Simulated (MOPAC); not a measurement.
# C6H6O (SMILES Oc1ccccc1) at AM1

What is the vertical ionisation energy of C6H6O at AM1? 

Program for the calculation: MOPAC 23.2.5.

2 further runs of the same task are left out: 2 set aside as unsound or not needed.

### 1 Starting point

The species is C6H6O (13 atoms), meant as a singlet with charge 0. SMILES: `Oc1ccccc1`. The shape was relaxed beforehand at AM1. This is one conformer, not always the lowest.

Bond lengths: O1–C2 1.377 Å, C2–C3 1.405 Å, C3–C4 1.391 Å, C4–C5 1.397 Å, C5–C6 1.394 Å, C2–C7 1.402 Å, C6–C7 1.394 Å, O1–H8 0.968 Å, C3–H9 1.099 Å, C4–H10 1.100 Å, C5–H11 1.099 Å, C6–H12 1.100 Å, C7–H13 1.099 Å. Some angles: O1–C2–C3 116.4°, O1–C2–C7 122.6°, C3–C2–C7 121.0°, C2–C3–C4 118.9°, C3–C4–C5 120.6°, C4–C5–C6 120.1°, C5–C6–C7 120.4°, C2–C7–C6 119.1°, C2–O1–H8 107.9°, C2–C3–H9 119.6°.

### 2 The harmonic vibrations at AM1

Input file c6h6o.mop:

```
AM1 FORCE THERMO(200,600,200) THREADS=1 AUX(PRECISION=6)
C6H6O

O 0.053783 1 -2.149015 1 1.282163 1
C 0.023227 1 -0.967150 1 0.576681 1
C 1.249051 1 -0.516867 1 0.057663 1
C 1.277299 1 0.672466 1 -0.663456 1
C 0.107628 1 1.407464 1 -0.868410 1
C -1.103187 1 0.951786 1 -0.349414 1
C -1.156648 1 -0.237108 1 0.375898 1
H -0.847322 1 -2.341927 1 1.578591 1
H 2.159827 1 -1.107133 1 0.227917 1
H 2.231384 1 1.034646 1 -1.075020 1
H 0.142487 1 2.345741 1 -1.439946 1
H -2.024478 1 1.530906 1 -0.511282 1
H -2.109661 1 -0.598822 1 0.785558 1
```

On the command line:

```sh
$ mopac c6h6o.mop
```

c6h6o.out:

```text
MOPAC v23.2.5
AM1 CALCULATION RESULTS
[...]
           Empirical Formula: C6 H6 O  =    13 atoms
      MOLECULAR POINT GROUP   :   Cs
[...]
 DIPOLE           X         Y         Z       TOTAL
 POINT-CHG.     0.599    -0.433     0.002     0.740
 HYBRID        -0.091    -0.690     0.001     0.696
 SUM            0.508    -1.123     0.004     1.233
          GRADIENT NORM =   0.13334
[...]
          ZERO POINT ENERGY      67.140 KCAL/MOL
[...]
 FREQUENCY           213.15         C  4 -- C  5         +13.3% (111.6%)      0.0%
[...]
 FREQUENCY           296.77         O  1 -- H  8         +83.1% ( 98.8%)      0.0%
[...]
 FREQUENCY          3195.55         C  5 -- H 11         +47.9% ( 70.1%)    100.0%
[...]
 FREQUENCY          3199.42         C  3 -- H  9         +42.0% ( 65.6%)    100.0%
[...]
 FREQUENCY          3205.46         C  3 -- H  9         +45.6% ( 68.3%)    100.0%
[...]
 FREQUENCY          3459.55         O  1 -- H  8         +99.6% (100.0%)    100.0%
[...]
   TEMP. (K)   PARTITION FUNCTION   H.O.F.    ENTHALPY  HEAT CAPACITY ENTROPY
                                   KCAL/MOL   CAL/MOLE    CAL/K/MOL  CAL/K/MOL
 298.00  VIB.     0.3949D+01                  1687.7523    15.1862     8.3932
         ROT.     0.1699D+06                   888.2803     2.9808    26.9122
         INT.     0.6709D+06                  2576.0326    18.1670    35.3054
         TRA.     0.8827D+27                  1480.4672     4.9680    39.5349
         TOT.                      -22.330    4056.4998    23.1350    74.8403
 200.00  VIB.     0.1747D+01                   547.4935     8.1643     3.8463
         ROT.     0.9340D+05                   596.1613     2.9808    25.7236
[...]
           FORCE CONSTANT IN CARTESIAN COORDINATES (Millidynes/A)
    ATOM   CHEMICAL       X               Y               Z
   NUMBER   SYMBOL  FORCE CONSTANT  FORCE CONSTANT  FORCE CONSTANT
      1       O       10.097501        8.057076        0.301244
      2       C       14.282082       12.811579        2.313903
      3       C       12.778661       11.850909        2.226111
      4       C       12.341852       12.121661        2.354949
      5       C       12.192006       12.125827        2.307855
      6       C       12.267013       12.229823        2.357007
      7       C       12.625856       12.016757        2.213676
      8       H        1.858347        6.049542        0.051357
      9       H        2.337165        4.197148        0.372043
     10       H        1.853591        4.643717        0.378439
[...]
 * JOB ENDED NORMALLY *
[...]
```

Wall time 0.34 s (1 thread of Arm Neoverse N1, shared host).

### 3 The doublet cation: a single-point energy at AM1

Input file job.mop:

```
AM1 DISP UHF CHARGE=1 1SCF THREADS=1 AUX(PRECISION=6)
C6H6O, AM1

O      0.053783 1    -2.149015 1     1.282163 1
C      0.023227 1    -0.967150 1     0.576681 1
C      1.249051 1    -0.516867 1     0.057663 1
C      1.277299 1     0.672466 1    -0.663456 1
C      0.107628 1     1.407464 1    -0.868410 1
C     -1.103187 1     0.951786 1    -0.349414 1
C     -1.156648 1    -0.237108 1     0.375898 1
H     -0.847322 1    -2.341927 1     1.578591 1
H      2.159827 1    -1.107133 1     0.227917 1
H      2.231384 1     1.034646 1    -1.075020 1
H      0.142487 1     2.345741 1    -1.439946 1
H     -2.024478 1     1.530906 1    -0.511282 1
H     -2.109661 1    -0.598822 1     0.785558 1
```

On the command line:

```sh
$ mopac job.mop
```

job.out, shortened:

```text
MOPAC v23.2.5
AM1 CALCULATION RESULTS
[...]
           Empirical Formula: C6 H6 O  =    13 atoms
      MOLECULAR POINT GROUP   :   Cs
[...]
     SCF FIELD WAS ACHIEVED
[...]
                              SUM =        178.07875 KCAL/MOL = FINAL HEAT OF FORMATION
          TOTAL ENERGY            =      -1162.25243 EV
          ELECTRONIC ENERGY       =      -4447.54798 EV
          CORE-CORE REPULSION     =       3285.29554 EV
          COSMO AREA              =        129.08 SQUARE ANGSTROMS
          COSMO VOLUME            =        118.77 CUBIC ANGSTROMS
          IONIZATION POTENTIAL    =         15.568419 EV
          ALPHA SOMO LUMO (EV)    =        -15.568 -5.882
          BETA  SOMO LUMO (EV)    =        -15.579 -8.290
          NO. OF ALPHA ELECTRONS  =         18
          NO. OF BETA  ELECTRONS  =         17
          MOLECULAR WEIGHT        =         94.1128         POINT GROUP:  Cs
[...]
                             CARTESIAN COORDINATES
   1    O        0.053783000    -2.149015000     1.282163000
[...]
              NET ATOMIC CHARGES AND DIPOLE CONTRIBUTIONS
  ATOM NO.   TYPE          CHARGE      No. of ELECS.   s-Pop       p-Pop
    1          O          -0.105715        6.1057     1.86462     4.24109
    2          C           0.218447        3.7816     1.22290     2.55865
    3          C          -0.073148        4.0731     1.23233     2.84082
    4          C          -0.099759        4.0998     1.22938     2.87038
    5          C           0.009451        3.9905     1.23845     2.75210
    6          C          -0.057282        4.0573     1.23003     2.82726
    7          C          -0.165767        4.1658     1.23389     2.93187
    8          H           0.277534        0.7225     0.72247
    9          H           0.209413        0.7906     0.79059
   10          H           0.199908        0.8001     0.80009
   11          H           0.196555        0.8034     0.80344
   12          H           0.197718        0.8023     0.80228
[...]
 DIPOLE           X         Y         Z       TOTAL
 POINT-CHG.    -0.644     0.706    -0.298     1.001
 HYBRID        -0.667    -0.192     0.250     0.737
 SUM           -1.310     0.514    -0.049     1.408
[...]
                    (S**2)  =    0.871050
[...]
 * JOB ENDED NORMALLY *
[...]
```

Wall time 0.04 s (1 thread of Arm Neoverse N1, shared host).

### 4 Outcome

At AM1:

| quantity | value |
| --- | --- |
| run 2, AM1: heat of formation | -22.3 kcal/mol |
| run 2, AM1: lowest harmonic wavenumber | 213 cm⁻¹ |
| run 2, AM1: highest harmonic wavenumber | 3460 cm⁻¹ |
| run 2, AM1: zero-point energy | 280.9 kJ/mol |
| doublet cation: total energy | -42.71199 Eh |
| doublet cation: HOMO energy (over α and β) | -15.57 eV |
| doublet cation: LUMO energy (over α and β) | -8.29 eV |
| doublet cation: heat of formation | 178.1 kcal/mol |
| doublet cation: ⟨S²⟩ | 0.871 |
| vertical ionisation energy (to the doublet cation) | 8.691 eV |

The vertical ionisation energy comes to 8.69 eV (200 kcal/mol). All 33 modes (run 2, AM1) are real, so the shape is a minimum at this level. ⟨S²⟩ (doublet cation) is 0.87 where a pure doublet has 0.75: the reference is spin-contaminated.
